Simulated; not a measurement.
**AsBH5NO: rigid scan of one bond length, by script**

A script is to give a rigid scan of one bond length; the system is AsBH5NO. SMILES: B[As](N)O.

Program: the Python package of the program. Level of theory: r2SCAN0/def2-SVP. These are calculated values, not measurements.

**1. Starting point**

Bond lengths: B1–As2 1.997 Å, As2–N3 1.896 Å, As2–O4 1.771 Å, B1–H5 1.181 Å, B1–H6 1.258 Å, N3–H7 1.085 Å, N3–H8 0.981 Å, O4–H9 1.056 Å. Angles: B1–As2–N3 90.9°, B1–As2–O4 94.1°, N3–As2–O4 91.8°, As2–B1–H5 125.0°, As2–B1–H6 119.0°, H5–B1–H6 116.0°, As2–N3–H7 106.2°, As2–N3–H8 111.1°, H7–N3–H8 108.1°, As2–O4–H9 107.0°.

The script holds or builds the structure itself.

**2. The code**

scan_asbh5no.py

```python
'''Potential curve of AsBH5NO along one bond.'''

import warnings

import dft as az
import numpy as np

warnings.simplefilter('ignore', az.DeckWarning)

system = (
    az.Crystal.molecule()
    .atom('B', (-0.3975, 1.0326, -1.0177))
    .atom('As', (0.5343, 0.5646, 0.6854))
    .atom('N', (1.2706, -0.9908, -0.1114))
    .atom('O', (-0.8381, -0.3481, 1.3336))
    .atom('H', (-0.1326, 0.5865, -2.0788))
    .atom('H', (-1.3164, 1.8908, -0.9944))
    .atom('H', (1.7952, -1.517, 0.679))
    .atom('H', (0.5647, -1.5801, -0.4536))
    .atom('H', (-1.3917, 0.3152, 1.9409))
)

symbols = [site.symbol for site in system.cartesian_sites]
start = np.array([site.position_ang for site in system.cartesian_sites])
axis = (start[2] - start[1]) / np.linalg.norm(start[2] - start[1])
moving = [2, 6, 7]
lengths, energies = [1.669, 1.745, 1.821, 1.896, 1.972, 2.048, 2.124, 2.238], []
for length in lengths:
    xyz = start.copy()
    xyz[moving] += (length - np.linalg.norm(start[2] - start[1])) * axis
    point = az.Crystal.molecule()
    for symbol, xyz in zip(symbols, xyz):
        point = point.atom(symbol, xyz.tolist())
    base = (
        point.calculation()
        .basis(gaussian='def2-SVP')
        .functional('R2SCAN0')
    )
    rep = base.run(threads=1, backend='cpu').report
    energies.append(rep['free_energy_ev'])
    print(f'r = {length:6.3f} A  E = {energies[-1]:.5f} eV  <S^2> = {abs(rep["mean_field"]["state"]["spin_squared"]):.3f}')

# quartic fit about the minimum
fit = np.polynomial.Polynomial.fit(lengths, np.array(energies) - min(energies), 4).convert()
roots = [r.real for r in fit.deriv().roots() if abs(r.imag) < 1e-9 and fit.deriv(2)(r.real) > 0]
r_e = min(roots, key=lambda r: abs(r - lengths[int(np.argmin(energies))]))
print(f'minimum of the fit at {r_e:.4f} A, force constant {fit.deriv(2)(r_e):.2f} eV/A^2')
```

**3. Running it**

Launch:

```console
python scan_asbh5no.py
```

The log of the run:

```text
r =  1.669 A  E = -65119.84043 eV  <S^2> = 0.000
r =  1.745 A  E = -65120.19790 eV  <S^2> = 0.000
r =  1.821 A  E = -65120.33705 eV  <S^2> = 0.000
r =  1.896 A  E = -65120.32564 eV  <S^2> = 0.000
r =  1.972 A  E = -65120.21075 eV  <S^2> = 0.000
r =  2.048 A  E = -65120.02624 eV  <S^2> = 0.000
r =  2.124 A  E = -65119.79684 eV  <S^2> = 0.000
r =  2.238 A  E = -65119.40627 eV  <S^2> = 0.000
minimum of the fit at 1.8505 A, force constant 22.97 eV/A^2
```

It took 52 s on 1 thread of Arm Neoverse V1, shared host; peak memory 0.29 GiB.

**4. Run by run**

One row for each of the 8 runs:

| run | distance (Å) | energy from run 3 (eV) | SCF cycles | CPU time (s) |
| --- | --- | --- | --- | --- |
| 1 | 1.67 | 0.4966 | 19 | 6.6 |
| 2 | 1.75 | 0.1392 | 19 | 6.5 |
| 3 | 1.82 | 0.0000 | 19 | 6.5 |
| 4 | 1.90 | 0.0114 | 19 | 6.5 |
| 5 | 1.97 | 0.1263 | 19 | 6.5 |
| 6 | 2.05 | 0.3108 | 19 | 6.4 |
| 7 | 2.12 | 0.5402 | 20 | 6.4 |
| 8 | 2.24 | 0.9308 | 20 | 6.3 |

**5. Summary of results**

| quantity | value |
| --- | --- |
| bond length at the fit's minimum | 1.8505 Å |
| runs compared | 8 |
| range of energy | 0.931 eV |
| lowest point, distance (Å) | 1.82 |

The curve has its lowest point inside the range, at 1.82. The ends stand 0.497 and 0.931 eV above it. The rest of the molecule is held rigid at a force-field or estimated start geometry, and the basis set is modest; single-reference methods fail as a bond breaks. The orbitals are restricted, so S² is zero by construction. 
